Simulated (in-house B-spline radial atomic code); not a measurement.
# Fl⁷⁺: excited configurations

How much energy does it take to promote electrons of Fl⁷⁺ to other shells? Each configuration is solved by itself and compared with the reference.

Method: scalar-relativistic (spin-free one-electron X2C) r2SCAN, spin-polarised, spherical fractional occupations, Fermi nucleus, basis-set limit. Code: in-house B-spline radial atomic code version 1.

## Step 1: Starting point

| Quantity | Value |
| --- | --- |
| element | flerovium (Z = 114) |
| charge | +7 |
| electrons | 107 |
| configuration | [Rn] 5f14 6d5 7s2 |
| Hamiltonian | scalar-relativistic (X2C) |
| nucleus | Fermi, rms radius 6.104 fm |

The outer shells:

[Rn] 5f14 6d5 7s2
```
[Rn] core
5f [↑↓][↑↓][↑↓][↑↓][↑↓][↑↓][↑↓]
6d [↑ ][↑ ][↑ ][↑ ][↑ ]
7s [↑↓]
```

Where spins are not typed, each open shell is filled with up spins first.

The configuration is taken from the isoelectronic series, and need not be the lowest at this charge.

Settings, as recorded:

```ini
Z = 114
electrons = 107.0
configuration = [Rn] 5f14 6d5 7s2
hamiltonian = x2c
method = r2scan
spin_polarised = True
nucleus = fermi
rms_radius = 6.103572572549927
mass_number = 290
atomic_mass = 290.191875
speed_of_light = 137.035999084
```

This reference run was done before. Its total energy is -49348.593349 hartree, and its levels are (the highest eight at most):

```csv
orbital,occupation,energy (eV),<r> (bohr)
6s down,1,-257.19,0.8764
5f up,7,-196.31,0.6709
5f down,7,-195.29,0.6673
6p up,3,-176.21,1.074
6p down,3,-171.51,1.062
6d up,5,-106.97,1.356
7s up,1,-94.200,1.766
7s down,1,-90.620,1.814
```

## Step 2: Run with 1s2 2s2 2p6 3s2 3p6 3d10 4s2 4p6 4d10 4f14 5s2 5p6 5d5,4 5f14 6s2 6p6 6d0,5 7s2 8d1,0

In configurations, two counts after a shell (as in p1,2) give the electrons with spin up and with spin down.

The settings differ from step 1 so:

```diff
@@ -2,3 +2,3 @@
 electrons = 107.0
-configuration = [Rn] 5f14 6d5 7s2
+configuration = 1s2 2s2 2p6 3s2 3p6 3d10 4s2 4p6 4d10 4f14 5s2 5p6 5d5,4 5f14 6s2 6p6 6d0,5 7s2 8d1,0
 hamiltonian = x2c
```

The program writes no log. Results of the run, from its result record (rounded, main fields):

```text
status: converged
scf [iteration, energy, orbital gradient]:
  - [1, -49334.2214556, 0.273]
  - [2, -49334.2490646, 0.00384]
  - [3, -49334.2492244, 0.0011]
  - [4, -49334.2492283, 0.000567]
  - [5, -49334.2492297, 7.36e-05]
  - [6, -49334.2492297, 1.02e-05]
  - [7, -49334.2492297, 3.03e-06]
  - [8, -49334.2492297, 1.03e-06]
energy [hartree]: {"total": -49334.2492297, "kinetic": 71892.0532545, "nuclear": -137603.147459, "coulomb": 17115.6520858, "xc": -738.807110554}
orbitals [hartree, bohr; first row names the columns]:
  - ["name", "occ", "eps", "<r>"]
  - ["1s up", 1.0, -7377.8132, 0.0084052]
  - ["1s down", 1.0, -7377.8125, 0.0084052]
  - ["2s up", 1.0, -1519.3033, 0.03849]
  - ["2s down", 1.0, -1519.3013, 0.03849]
  - ["2p up", 3.0, -1148.7859, 0.039297]
  - ["2p down", 3.0, -1148.7836, 0.039297]
  - ["3s up", 1.0, -413.28025, 0.10321]
  - ["3s down", 1.0, -413.27845, 0.10321]
  - ["3p up", 3.0, -314.25804, 0.11245]
  - ["3p down", 3.0, -314.25622, 0.11245]
  - ["3d up", 5.0, -248.02323, 0.10579]
  - ["3d down", 5.0, -248.02063, 0.10579]
  - ["4s up", 1.0, -122.80305, 0.22179]
  - ["4s down", 1.0, -122.79978, 0.2218]
  - ["4p up", 3.0, -90.557756, 0.24808]
  - ["4p down", 3.0, -90.556542, 0.24809]
  - ["4d up", 5.0, -65.698981, 0.25921]
  - ["4d down", 5.0, -65.698207, 0.25922]
  - ["4f up", 7.0, -44.319454, 0.24607]
  - ["4f down", 7.0, -44.317648, 0.24607]
  - ["5s up", 1.0, -35.775731, 0.4387]
  - ["5s down", 1.0, -35.759689, 0.43838]
  - ["5p up", 3.0, -24.970249, 0.50357]
  - ["5p down", 3.0, -24.9356, 0.50324]
  - ["5d up", 5.0, -15.903932, 0.56917]
  - ["5d down", 4.0, -15.866149, 0.5696]
  - ["5f up", 7.0, -7.951905, 0.65756]
  - ["5f down", 7.0, -7.9398801, 0.66209]
  - ["6s up", 1.0, -10.083451, 0.86673]
  - ["6s down", 1.0, -10.151755, 0.87634]
  - ["6p up", 3.0, -6.8403969, 1.0439]
  - ["6p down", 3.0, -7.0076369, 1.056]
  - ["6d down", 5.0, -4.3590803, 1.3141]
  - ["7s up", 1.0, -3.6398814, 1.7613]
  - ["7s down", 1.0, -3.7697887, 1.7133]
  - ["8d up", 1.0, -1.1949863, 4.4762]
sum_r [bohr^k]: {"-1": 1319.81, "1": 51.06136, "2": 62.63543}
energy_minus_base [hartree]: 14.344119
```

It took 0.31 s on 1 thread, shared host.

energy_minus_base is the energy less that of the reference run. Meta-GGA runs start from a PBE run whose iterations are not counted.

## Step 3: Run with 1s2 2s2 2p6 3s2 3p6 3d10 4s2 4p6 4d10 4f14 5s2 5p6 5d10 5f14 6s2 6p6 6d3,1 7s2 7d0,1

Settings, as recorded:

```ini
Z = 114
electrons = 107.0
configuration = 1s2 2s2 2p6 3s2 3p6 3d10 4s2 4p6 4d10 4f14 5s2 5p6 5d10 5f14 6s2 6p6 6d3,1 7s2 7d0,1
hamiltonian = x2c
method = r2scan
spin_polarised = True
nucleus = fermi
rms_radius = 6.103572572549927
mass_number = 290
atomic_mass = 290.191875
speed_of_light = 137.035999084
```

Results of the run:

```text
status: converged
scf [iteration, energy, orbital gradient]:
  - [1, -49346.2146746, 0.273]
  - [2, -49346.2416841, 0.00342]
  - [3, -49346.2418111, 0.00111]
  - [4, -49346.2418134, 0.00057]
  - [5, -49346.241814, 3.9e-05]
  - [6, -49346.241814, 8.96e-06]
  - [7, -49346.241814, 1.23e-06]
  - [8, -49346.241814, 7.76e-07]
energy [hartree]: {"total": -49346.241814, "kinetic": 71902.9521165, "nuclear": -137686.133643, "coulomb": 17176.798511, "xc": -739.8587986}
orbitals [hartree, bohr; first row names the columns]:
  - ["name", "occ", "eps", "<r>"]
  - ["1s up", 1.0, -7377.0711, 0.0084052]
  - ["1s down", 1.0, -7377.0713, 0.0084052]
  - ["2s up", 1.0, -1518.561, 0.038491]
  - ["2s down", 1.0, -1518.5548, 0.038491]
  - ["2p up", 3.0, -1148.0428, 0.039298]
  - ["2p down", 3.0, -1148.0371, 0.039298]
  - ["3s up", 1.0, -412.58249, 0.10321]
  - ["3s down", 1.0, -412.58122, 0.10321]
  - ["3p up", 3.0, -313.56391, 0.11246]
  - ["3p down", 3.0, -313.56256, 0.11245]
  - ["3d up", 5.0, -247.32636, 0.1058]
  - ["3d down", 5.0, -247.32249, 0.1058]
  - ["4s up", 1.0, -122.14082, 0.22182]
  - ["4s down", 1.0, -122.13663, 0.22182]
  - ["4p up", 3.0, -89.901145, 0.24812]
  - ["4p down", 3.0, -89.898477, 0.24812]
  - ["4d up", 5.0, -65.045477, 0.25928]
  - ["4d down", 5.0, -65.041689, 0.25928]
  - ["4f up", 7.0, -43.665957, 0.24618]
  - ["4f down", 7.0, -43.661769, 0.24617]
  - ["5s up", 1.0, -35.180649, 0.43913]
  - ["5s down", 1.0, -35.168223, 0.43917]
  - ["5p up", 3.0, -24.402097, 0.50463]
  - ["5p down", 3.0, -24.391852, 0.50473]
  - ["5d up", 5.0, -15.373113, 0.57217]
  - ["5d down", 5.0, -15.364737, 0.57213]
  - ["5f up", 7.0, -7.4881399, 0.66882]
  - ["5f down", 7.0, -7.4748906, 0.66751]
  - ["6s up", 1.0, -9.7868207, 0.88107]
  - ["6s down", 1.0, -9.7551078, 0.87741]
  - ["6p up", 3.0, -6.6836184, 1.0659]
  - ["6p down", 3.0, -6.6155292, 1.06]
  - ["6d up", 3.0, -4.0923282, 1.3384]
  - ["6d down", 1.0, -4.0087935, 1.3428]
  - ["7s up", 1.0, -3.5787479, 1.7443]
  - ["7s down", 1.0, -3.5200648, 1.7808]
  - ["7d down", 1.0, -1.876605, 2.7531]
sum_r [bohr^k]: {"-1": 1320.533, "1": 48.99483, "2": 48.1646}
energy_minus_base [hartree]: 2.35153465
```

It took 0.29 s on 1 thread, shared host.

## Step 4: Run with 1s2 2s2 2p6 3s2 3p6 3d10 4s2 4p6 4d10 4f14 5s2 5p6 5d10 5f14 6s2 6p6 6d4,1 7s2

Settings, as recorded:

```ini
Z = 114
electrons = 107.0
configuration = 1s2 2s2 2p6 3s2 3p6 3d10 4s2 4p6 4d10 4f14 5s2 5p6 5d10 5f14 6s2 6p6 6d4,1 7s2
hamiltonian = x2c
method = r2scan
spin_polarised = True
nucleus = fermi
rms_radius = 6.103572572549927
mass_number = 290
atomic_mass = 290.191875
speed_of_light = 137.035999084
```

Results of the run:

```text
status: converged
scf [iteration, energy, orbital gradient]:
  - [1, -49348.4007619, 0.273]
  - [2, -49348.427779, 0.00338]
  - [3, -49348.4278924, 0.00111]
  - [4, -49348.4278945, 0.000574]
  - [5, -49348.4278952, 7.19e-05]
  - [6, -49348.4278952, 8.39e-06]
  - [7, -49348.4278952, 2.42e-06]
  - [8, -49348.4278952, 6.14e-07]
energy [hartree]: {"total": -49348.4278952, "kinetic": 71904.675418, "nuclear": -137719.861748, "coulomb": 17207.1867497, "xc": -740.428314916}
orbitals [hartree, bohr; first row names the columns]:
  - ["name", "occ", "eps", "<r>"]
  - ["1s up", 1.0, -7376.7713, 0.0084052]
  - ["1s down", 1.0, -7376.7716, 0.0084052]
  - ["2s up", 1.0, -1518.2605, 0.038491]
  - ["2s down", 1.0, -1518.2502, 0.038491]
  - ["2p up", 3.0, -1147.7419, 0.039298]
  - ["2p down", 3.0, -1147.7325, 0.039298]
  - ["3s up", 1.0, -412.2846, 0.10321]
  - ["3s down", 1.0, -412.28251, 0.10321]
  - ["3p up", 3.0, -313.26645, 0.11246]
  - ["3p down", 3.0, -313.26421, 0.11246]
  - ["3d up", 5.0, -247.02922, 0.1058]
  - ["3d down", 5.0, -247.0228, 0.1058]
  - ["4s up", 1.0, -121.84763, 0.22182]
  - ["4s down", 1.0, -121.8407, 0.22183]
  - ["4p up", 3.0, -89.608004, 0.24812]
  - ["4p down", 3.0, -89.603597, 0.24813]
  - ["4d up", 5.0, -64.752946, 0.25929]
  - ["4d down", 5.0, -64.746671, 0.25929]
  - ["4f up", 7.0, -43.373595, 0.24619]
  - ["4f down", 7.0, -43.366652, 0.24618]
  - ["5s up", 1.0, -34.896269, 0.43915]
  - ["5s down", 1.0, -34.875624, 0.43921]
  - ["5p up", 3.0, -24.118724, 0.50465]
  - ["5p down", 3.0, -24.101765, 0.50481]
  - ["5d up", 5.0, -15.090931, 0.57234]
  - ["5d down", 5.0, -15.076917, 0.57227]
  - ["5f up", 7.0, -7.2118453, 0.67026]
  - ["5f down", 7.0, -7.1896226, 0.66813]
  - ["6s up", 1.0, -9.5259779, 0.88361]
  - ["6s down", 1.0, -9.4746907, 0.8785]
  - ["6p up", 3.0, -6.450484, 1.0724]
  - ["6p down", 3.0, -6.3481634, 1.0656]
  - ["6d up", 4.0, -3.9011252, 1.3571]
  - ["6d down", 1.0, -3.7782672, 1.3625]
  - ["7s up", 1.0, -3.4422603, 1.7711]
  - ["7s down", 1.0, -3.3634932, 1.7995]
sum_r [bohr^k]: {"-1": 1320.828, "1": 47.77673, "2": 42.37218}
energy_minus_base [hartree]: 0.165453483
```

Run time: 0.31 s. Hardware: 1 thread, shared host.

## Step 5: Run with 1s2 2s2 2p6 3s2 3p6 3d10 4s2 4p6 4d10 4f14 5s2 5p6 5d10 5f14 6s2 6p6 6d1,4 7s2

Settings, as recorded:

```ini
Z = 114
electrons = 107.0
configuration = 1s2 2s2 2p6 3s2 3p6 3d10 4s2 4p6 4d10 4f14 5s2 5p6 5d10 5f14 6s2 6p6 6d1,4 7s2
hamiltonian = x2c
method = r2scan
spin_polarised = True
nucleus = fermi
rms_radius = 6.103572572549927
mass_number = 290
atomic_mass = 290.191875
speed_of_light = 137.035999084
```

Results of the run:

```text
status: converged
scf [iteration, energy, orbital gradient]:
  - [1, -49348.4007619, 0.273]
  - [2, -49348.427779, 0.00338]
  - [3, -49348.4278924, 0.00111]
  - [4, -49348.4278945, 0.000574]
  - [5, -49348.4278952, 7.19e-05]
  - [6, -49348.4278952, 8.39e-06]
  - [7, -49348.4278952, 2.42e-06]
  - [8, -49348.4278952, 6.14e-07]
energy [hartree]: {"total": -49348.4278952, "kinetic": 71904.675418, "nuclear": -137719.861748, "coulomb": 17207.1867497, "xc": -740.428314916}
orbitals [hartree, bohr; first row names the columns]:
  - ["name", "occ", "eps", "<r>"]
  - ["1s up", 1.0, -7376.7716, 0.0084052]
  - ["1s down", 1.0, -7376.7713, 0.0084052]
  - ["2s up", 1.0, -1518.2502, 0.038491]
  - ["2s down", 1.0, -1518.2605, 0.038491]
  - ["2p up", 3.0, -1147.7325, 0.039298]
  - ["2p down", 3.0, -1147.7419, 0.039298]
  - ["3s up", 1.0, -412.28251, 0.10321]
  - ["3s down", 1.0, -412.2846, 0.10321]
  - ["3p up", 3.0, -313.26421, 0.11246]
  - ["3p down", 3.0, -313.26645, 0.11246]
  - ["3d up", 5.0, -247.0228, 0.1058]
  - ["3d down", 5.0, -247.02922, 0.1058]
  - ["4s up", 1.0, -121.8407, 0.22183]
  - ["4s down", 1.0, -121.84763, 0.22182]
  - ["4p up", 3.0, -89.603597, 0.24813]
  - ["4p down", 3.0, -89.608004, 0.24812]
  - ["4d up", 5.0, -64.746671, 0.25929]
  - ["4d down", 5.0, -64.752946, 0.25929]
  - ["4f up", 7.0, -43.366652, 0.24618]
  - ["4f down", 7.0, -43.373595, 0.24619]
  - ["5s up", 1.0, -34.875624, 0.43921]
  - ["5s down", 1.0, -34.896269, 0.43915]
  - ["5p up", 3.0, -24.101765, 0.50481]
  - ["5p down", 3.0, -24.118724, 0.50465]
  - ["5d up", 5.0, -15.076917, 0.57227]
  - ["5d down", 5.0, -15.090931, 0.57234]
  - ["5f up", 7.0, -7.1896226, 0.66813]
  - ["5f down", 7.0, -7.2118453, 0.67026]
  - ["6s up", 1.0, -9.4746907, 0.8785]
  - ["6s down", 1.0, -9.5259779, 0.88361]
  - ["6p up", 3.0, -6.3481634, 1.0656]
  - ["6p down", 3.0, -6.450484, 1.0724]
  - ["6d up", 1.0, -3.7782672, 1.3625]
  - ["6d down", 4.0, -3.9011252, 1.3571]
  - ["7s up", 1.0, -3.3634932, 1.7995]
  - ["7s down", 1.0, -3.4422603, 1.7711]
sum_r [bohr^k]: {"-1": 1320.828, "1": 47.77673, "2": 42.37218}
energy_minus_base [hartree]: 0.165453483
```

It took 0.29 s on 1 thread, shared host.

## Step 6: The excitation energies

| net move | configuration | 2|M_S|+1 | energy above the reference (eV) | largest <r> (bohr) |
| --- | --- | --- | --- | --- |
| same shells, spins typed | 1s2 2s2 2p6 3s2 3p6 3d10 4s2 4p6 4d10 4f14 5s2 5p6 5d10 5f14 6s2 6p6 6d4,1 7s2 | 4 | 4.502 | 1.80 |
| same shells, spins typed | 1s2 2s2 2p6 3s2 3p6 3d10 4s2 4p6 4d10 4f14 5s2 5p6 5d10 5f14 6s2 6p6 6d1,4 7s2 | 4 | 4.502 | 1.80 |
| 6d → 7d, spins typed | 1s2 2s2 2p6 3s2 3p6 3d10 4s2 4p6 4d10 4f14 5s2 5p6 5d10 5f14 6s2 6p6 6d3,1 7s2 7d0,1 | 2 | 63.989 | 2.75 |
| 5d → 8d, spins typed | 1s2 2s2 2p6 3s2 3p6 3d10 4s2 4p6 4d10 4f14 5s2 5p6 5d5,4 5f14 6s2 6p6 6d0,5 7s2 8d1,0 | 4 | 390.32 | 4.48 |

What this shows: The energies run from 4.502 eV (same shells, spins typed) to 390.32 eV (5d → 8d, spins typed). 1 of them lies more than 60 % above minus the reference's highest level (90.620 eV), in the range where a state can decay by emitting an electron. The reference has 2|M_S|+1 = 6; 4 of the configurations differ from it in spin. These are spherical averages at the typed spins, not spectroscopic levels.
